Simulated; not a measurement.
# RbSi3: one candidate of a structure search, part 3 of 3

Aim: relax a trial structure of RbSi3 and see where it ends, then test the end with a random kick.

DFT PBE, scalar-relativistic, plane waves, PAW. The steps go on from the part before.

## Step 10: Full relaxation (after the kick)

Input file input.yaml:

```yaml
crystal:
  lattice:
    - [1.9877069667, -3.1683567089, 0.0]
    - [1.9877069667, 3.1683567089, 0.0]
    - [-0.1179115782, 0.0, 7.8281867247]
  atoms:
    - { symbol: Rb, position: [0.9860188478, 0.0139811522, 0.0] }
    - { symbol: Si, position: [0.3631087004, 0.6791126607, 0.3424557918] }
    - { symbol: Si, position: [0.9965517486, 0.0034482514, 0.5] }
    - { symbol: Si, position: [0.3208873393, 0.6368912996, 0.6575442082] }
basis:
  ecutwfc: 420
kpoints:
  mp_grid: { grid: [14, 14, 6] }
hamiltonian:
  xc: pbe
scf:
  occupations: { method: gaussian, width: 0.1 }
output:
  forces: true
  stress: true
  eigenvalues: true
relax:
  adjacent_minimum: "off"
  f_tol: 0.01
  max_steps: 80
  cell: { stress_tol: 0.05 }
```

Started as:

```sh
$ dft run input.yaml --threads 1 --pin off --max-ram 2048MiB --backend cpu --events-out ev --progress --plain --runs-dir out
```

The program printed:

```text
Warning: RAYON_NUM_THREADS=1 ignored (pool sized by the plan → 1); use --threads N
Engine: dft, aarch64-unknown-linux-gnu
Pseudopotentials: kind: paw
Pseudopotential: Rb, paw, valence charge 9, recommended cutoff 420 eV (normal), Rb.paw
Pseudopotential: Si, paw, valence charge 4, recommended cutoff 420 eV (normal), Si.paw
Functional definition: PBE
  parameter kappa = 0.804
  parameter beta = 0.06672455060314922
  exchange = pbe_x(kappa = kappa, mu = beta*pi^2/3)
  correlation = pbe_c(beta = beta)
Crystal: 4 atoms, lattice volume = 98.600 Å³
Basis set: ecut = 420 eV, 1927 PW (Γ), exchange–correlation on 54×54×108 points (8 copies of the dense FFT grid, shifted against one another)
Bands: 15, of which v1, the nominal top of the filled ones, is band 11 counted from 1 (10 counted from 0)
Symmetry: 2 space group operations
Space group: C2 (ITA 5), of the structure as read, at distance tolerance 4.6e-5 Å
k-points: 324 of 1176 (time reversal used)
Non-local potential: Rb, projectors of the file, l = 0: 3, l = 1: 2, l = 2: 2
Non-local potential: Si, projectors of the file, l = 0: 2, l = 1: 2, l = 2: 2
PAW form: soft (Blöchl's): semilocal exchange-correlation on the pseudo side does not see the compensation charge
PAW one-centre angular grid: Rb, 110 points (default); XC on 64 Gauss nodes
PAW one-centre angular grid: Si, 110 points (default); XC on 64 Gauss nodes
Initial density: superposition of atomic densities (neutral atoms: chi_scale 0, normalization atom), corrected by the library's trained network
Initial wavefunctions: pseudopotential atomic-orbital guess
Functional: x = pbe(κ = 0.804, μ = 0.2195149727645171), c = pbe(β = 0.06672455060314922)
SCF iter   1: F=—  HF=-5173.659856 eV  |F-HF|=—  |Δ(HF+E_count)|=         —  Δρ=3.11e-3  dr2=3.63e-2  ethr=1.77e-3  ⟨swp⟩=6.2  Hψ=31354  notcnv=0
preconditioner: auto → Kerker (q_TF=auto, 2.108 Å⁻¹)  [metal: Δε(μ)=0.011 eV  Ē_g=9.371 eV  σ=0.100 eV  W_gap=0.06  n_scr=18 (ndim 8)  ℏωp=16.3 eV  f_vac=0.000  D(μ)=1.40/eV (n_scr^D=2)]
SCF iter   2: F=—  HF=-5173.655678 eV  |F-HF|=—  |Δ(HF+E_count)|=   4.18e-3  Δρ=1.81e-3  dr2=1.34e-2  ethr=1.73e-4  ⟨swp⟩=1.0  Hψ=7460  notcnv=0
SCF iter   3: F=—  HF=-5173.653591 eV  |F-HF|=—  |Δ(HF+E_count)|=   2.09e-3  Δρ=2.98e-4  dr2=3.74e-4  ethr=6.37e-5  ⟨swp⟩=2.0  Hψ=5952  notcnv=0
SCF iter   4: F=—  HF=-5173.653555 eV  |F-HF|=—  |Δ(HF+E_count)|=   3.60e-5  Δρ=1.17e-4  dr2=4.76e-5  ethr=1.78e-6  ⟨swp⟩=2.3  Hψ=6419  notcnv=0
SCF iter   5: F=—  HF=-5173.653564 eV  |F-HF|=—  |Δ(HF+E_count)|=   9.53e-6  Δρ=4.38e-5  dr2=5.12e-6  ethr=2.27e-7  ⟨swp⟩=2.2  Hψ=5775  notcnv=0
SCF iter   6: F=—  HF=-5173.653564 eV  |F-HF|=—  |Δ(HF+E_count)|=   5.26e-7  Δρ=1.34e-5  dr2=3.47e-7  ethr=2.44e-8  ⟨swp⟩=2.8  Hψ=7639  notcnv=0
SCF iter   7: F=-5173.653564 eV  HF=-5173.653564 eV  |F-HF|=1.67e-8  |Δ(HF+E_count)|=   8.32e-8  Δρ=4.30e-6  dr2=1.85e-8  ethr=4.76e-10  ⟨swp⟩=7.4  Hψ=26152  notcnv=0
SCF 1 converged in 7 iterations: F = -5173.653564 eV  dr2 = 1.85e-8
relax step   1: F+E_penalty+E_count = -5173.65356400 eV  Δ(F+E_penalty+E_count) = +0.000e0 eV  max|allowed force component| = 5.411e-2 eV/Å  Δτ_max = 0.0000 Å  P = -0.098 GPa  Ω = 98.600 Å³  (7 SCF iters, dr2 threshold 1.00e-7 eV, accepted)
Crystal: 4 atoms, lattice volume = 98.359 Å³
Basis set: ecut = 420 eV, 1931 PW (Γ), exchange–correlation on 54×54×108 points (8 copies of the dense FFT grid, shifted against one another)
Initial density: handed on by an earlier stage of this run
Initial wavefunctions: those handed on with the density
iter 1 solved again at ethr=5.97e-7 eV; its pass at ethr=3.10e-3 eV (dr2=1.25e-4 eV) is discarded
SCF iter   1: F=—  HF=-5173.655053 eV  |F-HF|=—  |Δ(HF+E_count)|=         —  Δρ=3.64e-4  dr2=1.34e-4  ethr=5.97e-7  ⟨swp⟩=3.1  Hψ=35293  notcnv=0
preconditioner: auto → Kerker (q_TF=auto, 2.109 Å⁻¹)  [metal: Δε(μ)=0.019 eV  Ē_g=9.380 eV  σ=0.100 eV  W_gap=0.11  n_scr=18 (ndim 8)  ℏωp=16.3 eV  f_vac=0.000  D(μ)=1.40/eV (n_scr^D=4)]
SCF iter   2: F=—  HF=-5173.655047 eV  |F-HF|=—  |Δ(HF+E_count)|=   6.03e-6  Δρ=2.15e-4  dr2=4.72e-5  ethr=5.97e-7  ⟨swp⟩=1.0  Hψ=4860  notcnv=0
SCF iter   3: F=—  HF=-5173.655037 eV  |F-HF|=—  |Δ(HF+E_count)|=   9.68e-6  Δρ=2.28e-5  dr2=1.19e-6  ethr=2.25e-7  ⟨swp⟩=2.1  Hψ=6957  notcnv=0
SCF iter   4: F=-5173.655037 eV  HF=-5173.655037 eV  |F-HF|=1.01e-7  |Δ(HF+E_count)|=   6.21e-8  Δρ=8.12e-6  dr2=2.19e-7  ethr=1.47e-9  ⟨swp⟩=6.0  Hψ=25137  notcnv=0
SCF 2 converged in 4 iterations: F = -5173.655037 eV  dr2 = 2.19e-7
relax step   2: F+E_penalty+E_count = -5173.65503724 eV  Δ(F+E_penalty+E_count) = -1.473e-3 eV  max|allowed force component| = 4.851e-2 eV/Å  Δτ_max = 0.0039 Å  P = -0.031 GPa  Ω = 98.359 Å³  energy of the carried Pulay correction = +1.840e-5 eV  (4 SCF iters, dr2 threshold 3.08e-7 eV, accepted)
Crystal: 4 atoms, lattice volume = 98.056 Å³
Basis set: ecut = 420 eV, 1913 PW (Γ), exchange–correlation on 54×54×108 points (8 copies of the dense FFT grid, shifted against one another)
iter 1 solved again at ethr=8.09e-6 eV; its pass at ethr=3.10e-3 eV (dr2=1.70e-3 eV) is discarded
SCF iter   1: F=—  HF=-5173.657980 eV  |F-HF|=—  |Δ(HF+E_count)|=         —  Δρ=1.28e-3  dr2=1.72e-3  ethr=8.09e-6  ⟨swp⟩=2.3  Hψ=37008  notcnv=0
preconditioner: auto → Kerker (q_TF=auto, 2.110 Å⁻¹)  [metal: Δε(μ)=0.007 eV  Ē_g=9.394 eV  σ=0.100 eV  W_gap=0.04  n_scr=18 (ndim 8)  ℏωp=16.3 eV  f_vac=0.000  D(μ)=1.38/eV (n_scr^D=2)]
SCF iter   2: F=—  HF=-5173.657745 eV  |F-HF|=—  |Δ(HF+E_count)|=   2.35e-4  Δρ=7.55e-4  dr2=6.04e-4  ethr=8.09e-6  ⟨swp⟩=1.0  Hψ=4860  notcnv=0
SCF iter   3: F=—  HF=-5173.657632 eV  |F-HF|=—  |Δ(HF+E_count)|=   1.13e-4  Δρ=7.03e-5  dr2=1.07e-5  ethr=2.88e-6  ⟨swp⟩=2.0  Hψ=6880  notcnv=0
SCF iter   4: F=—  HF=-5173.657643 eV  |F-HF|=—  |Δ(HF+E_count)|=   1.10e-5  Δρ=2.53e-5  dr2=1.25e-6  ethr=5.12e-8  ⟨swp⟩=2.5  Hψ=6701  notcnv=0
SCF iter   5: F=-5173.657643 eV  HF=-5173.657643 eV  |F-HF|=1.27e-8  |Δ(HF+E_count)|=   1.56e-7  Δρ=5.25e-6  dr2=6.92e-8  ethr=7.68e-10  ⟨swp⟩=7.0  Hψ=28097  notcnv=0
SCF 3 converged in 5 iterations: F = -5173.657643 eV  dr2 = 6.92e-8
relax step   3: F+E_penalty+E_count = -5173.65764297 eV  Δ(F+E_penalty+E_count) = -2.606e-3 eV  max|allowed force component| = 3.451e-2 eV/Å  Δτ_max = 0.0168 Å  P = +0.252 GPa  Ω = 98.056 Å³  energy of the carried Pulay correction = +4.155e-5 eV  (5 SCF iters, dr2 threshold 1.61e-7 eV, accepted)
[... 11 lines left out ...]
relax step   4: F+E_penalty+E_count = -5173.66166110 eV  Δ(F+E_penalty+E_count) = -4.018e-3 eV  max|allowed force component| = 1.138e-1 eV/Å  Δτ_max = 0.0310 Å  P = +0.382 GPa  Ω = 98.517 Å³  energy of the carried Pulay correction = +6.323e-6 eV  (6 SCF iters, dr2 threshold 4.00e-7 eV, accepted)
[... 11 lines left out ...]
relax step   5: F+E_penalty+E_count = -5173.66726514 eV  Δ(F+E_penalty+E_count) = -5.604e-3 eV  max|allowed force component| = 3.744e-1 eV/Å  Δτ_max = 0.1013 Å  P = +1.446 GPa  Ω = 100.333 Å³  energy of the carried Pulay correction = -1.308e-4 eV  (6 SCF iters, dr2 threshold 4.00e-7 eV, accepted)
Crystal: 4 atoms, lattice volume = 101.209 Å³
Basis set: ecut = 420 eV, 1969 PW (Γ), exchange–correlation on 54×54×108 points (8 copies of the dense FFT grid, shifted against one another)
iter 1 solved again at ethr=1.00e-3 eV; its pass at ethr=3.10e-3 eV (dr2=2.11e-1 eV) is discarded
SCF iter   1: F=—  HF=-5173.355122 eV  |F-HF|=—  |Δ(HF+E_count)|=         —  Δρ=1.22e-2  dr2=2.28e-1  ethr=1.00e-3  ⟨swp⟩=1.0  Hψ=39339  notcnv=0
preconditioner: auto → Kerker (q_TF=auto, 2.099 Å⁻¹)  [metal: Δε(μ)=0.014 eV  Ē_g=9.543 eV  σ=0.100 eV  W_gap=0.08  n_scr=18 (ndim 8)  ℏωp=16.1 eV  f_vac=0.000  D(μ)=2.02/eV (n_scr^D=8)]
SCF iter   2: F=—  HF=-5173.300967 eV  |F-HF|=—  |Δ(HF+E_count)|=   5.42e-2  Δρ=6.24e-3  dr2=5.81e-2  ethr=1.00e-3  ⟨swp⟩=1.4  Hψ=5232  notcnv=0
SCF iter   3: F=—  HF=-5173.284070 eV  |F-HF|=—  |Δ(HF+E_count)|=   1.69e-2  Δρ=6.87e-4  dr2=1.01e-3  ethr=2.77e-4  ⟨swp⟩=2.0  Hψ=7587  notcnv=0
SCF iter   4: F=—  HF=-5173.283923 eV  |F-HF|=—  |Δ(HF+E_count)|=   1.46e-4  Δρ=2.05e-4  dr2=2.37e-4  ethr=4.81e-6  ⟨swp⟩=2.3  Hψ=7035  notcnv=0
SCF iter   5: F=—  HF=-5173.283935 eV  |F-HF|=—  |Δ(HF+E_count)|=   1.15e-5  Δρ=9.00e-5  dr2=3.85e-5  ethr=1.13e-6  ⟨swp⟩=2.0  Hψ=5492  notcnv=0
SCF iter   6: F=—  HF=-5173.283932 eV  |F-HF|=—  |Δ(HF+E_count)|=   2.42e-6  Δρ=2.67e-5  dr2=2.37e-6  ethr=1.83e-7  ⟨swp⟩=2.5  Hψ=6846  notcnv=0
SCF iter   7: F=-5173.283932 eV  HF=-5173.283932 eV  |F-HF|=2.58e-8  |Δ(HF+E_count)|=   2.07e-8  Δρ=8.83e-6  dr2=1.70e-7  ethr=1.90e-9  ⟨swp⟩=7.4  Hψ=28878  notcnv=0
SCF 6 converged in 7 iterations: F = -5173.283932 eV  dr2 = 1.70e-7
relax step   6: F+E_penalty+E_count = -5173.28393240 eV  Δ(F+E_penalty+E_count) = +3.833e-1 eV  max|allowed force component| = 3.378e0 eV/Å  Δτ_max = 0.1454 Å  P = +4.917 GPa  Ω = 101.209 Å³  energy of the carried Pulay correction = -1.961e-4 eV  (7 SCF iters, dr2 threshold 4.00e-7 eV, rejected (line search))
Step cancelled. What follows is not a result of the run: it is the report of the last solve that finished, which converged after 7 SCF iterations.
Free energy (F): -5173.283932 eV
Harris-Foulkes:  -5173.283932 eV  (|F-HF|=2.58e-8)
Internal energy: -5173.273731 eV  (E = F + TS)
E sigma→0 (E₀):  -5173.278832 eV
Entropy (-TS):   -0.010202 eV (-2.550 meV/atom)
Fermi energy:    6.394325 eV
--- Per-component energies (eV) ---
  E_band       = -60.062534
  E_kinetic    = 314.882174
  E_local      = -622.164007  (includes V_loc(G=0)·N_el)
  E_nonlocal   = 252.438237
  E_hartree    = 158.343301
  E_xc         = -297.218434
  E_vxc        = -278.380723  (∫ρ·V_xc dr)
  E_paw        = -4155.514408  (= ΣΔE_a)
  E_vpaw       = -43.527573  (= ΣTr[D̂ρ^β])
  E_aug_tail   = 0.000026  (compensation charges beyond the density's cutoff)
  E_ewald      = -824.040620
  E_smearing   = -0.010202  (= −TS)
  E_closure    = -0.000000  (closes the sum)
  Σ components = -5173.283932   (vs F -5173.283932, Δ=0.00e0)
--- Forces (eV/Å), atoms counted from 1 ---
  atom   1  Rb     0.00000000     0.08114162     0.00000000
  atom   2  Si     0.58397893    -0.10411002    -3.37816612
  atom   3  Si     0.00000000     0.12704592     0.00000000
  atom   4  Si    -0.58397893    -0.10411002     3.37816612
  max |Σ_I F_I| component: 3.25e-5 eV/Å
--- Stress (GPa, compression-positive) ---
        2.819279       0.000000      -1.656954
        0.000000       0.940107       0.000000
       -1.656954       0.000000      10.956712
  P = ⅓ Tr σ = 4.9054 GPa (49.054 kbar)
--- Band table (eV; the first three rows and the last of 324) ---
  k-point 0: bands = ["-21.6916", "-6.2388", "-5.8631", "-5.5706", "-5.4999", "-0.4259", "3.0347", "3.4538", "4.1759", "4.4585", "7.3514", "8.2055", "8.3373", "8.8452", "9.3388"]
  k-point 1: bands = ["-21.6915", "-6.3263", "-5.7501", "-5.5705", "-5.4999", "-0.5402", "3.2345", "3.4684", "4.1832", "4.4622", "7.2129", "7.4990", "8.8214", "9.1340", "9.3706"]
  k-point 2: bands = ["-21.6915", "-6.4385", "-5.5873", "-5.5682", "-5.5000", "-0.7503", "3.4043", "3.7674", "4.1993", "4.4827", "6.4733", "7.4331", "8.8254", "9.3592", "9.5931"]
  k-point 323: bands = ["-21.5925", "-6.3073", "-5.8784", "-5.6315", "-3.8426", "-1.9056", "0.9215", "2.2068", "3.6644", "3.8529", "4.9976", "7.2651", "7.3932", "9.2915", "9.2978"]
End of that report.
Error: SIGTERM received: cancelled by the caller after 6 completed ionic steps
```

It took 4.3 min on 1 thread of Arm Neoverse V2, shared host.

Time ran out before the run ended; nothing from it is used below.

## Step 11: Summary of results

This closing draws on all 3 parts. Changes of volume or cell count from the first structure of part 1.

| quantity | value |
| --- | --- |
| symmetry at the first end (tolerance 0.05 Å) | space group P-6m2 (No. 187) |
| conventional cell | a = 3.787 Å, b = 3.787 Å, c = 7.893 Å, α = 90.00°, β = 90.00°, γ = 120.00° |
| volume | 24.50 Å³/atom |
| energy over the elements | +0.28 eV/atom |
| gap on the mesh | none (metal) |

What this shows: The space group P-6m2 (No. 187) is kept, and the volume per atom shrinks by 34.1 % from the first guess. With a positive formation energy it can't be a ground state. The kick test gives no clear verdict at this accuracy.
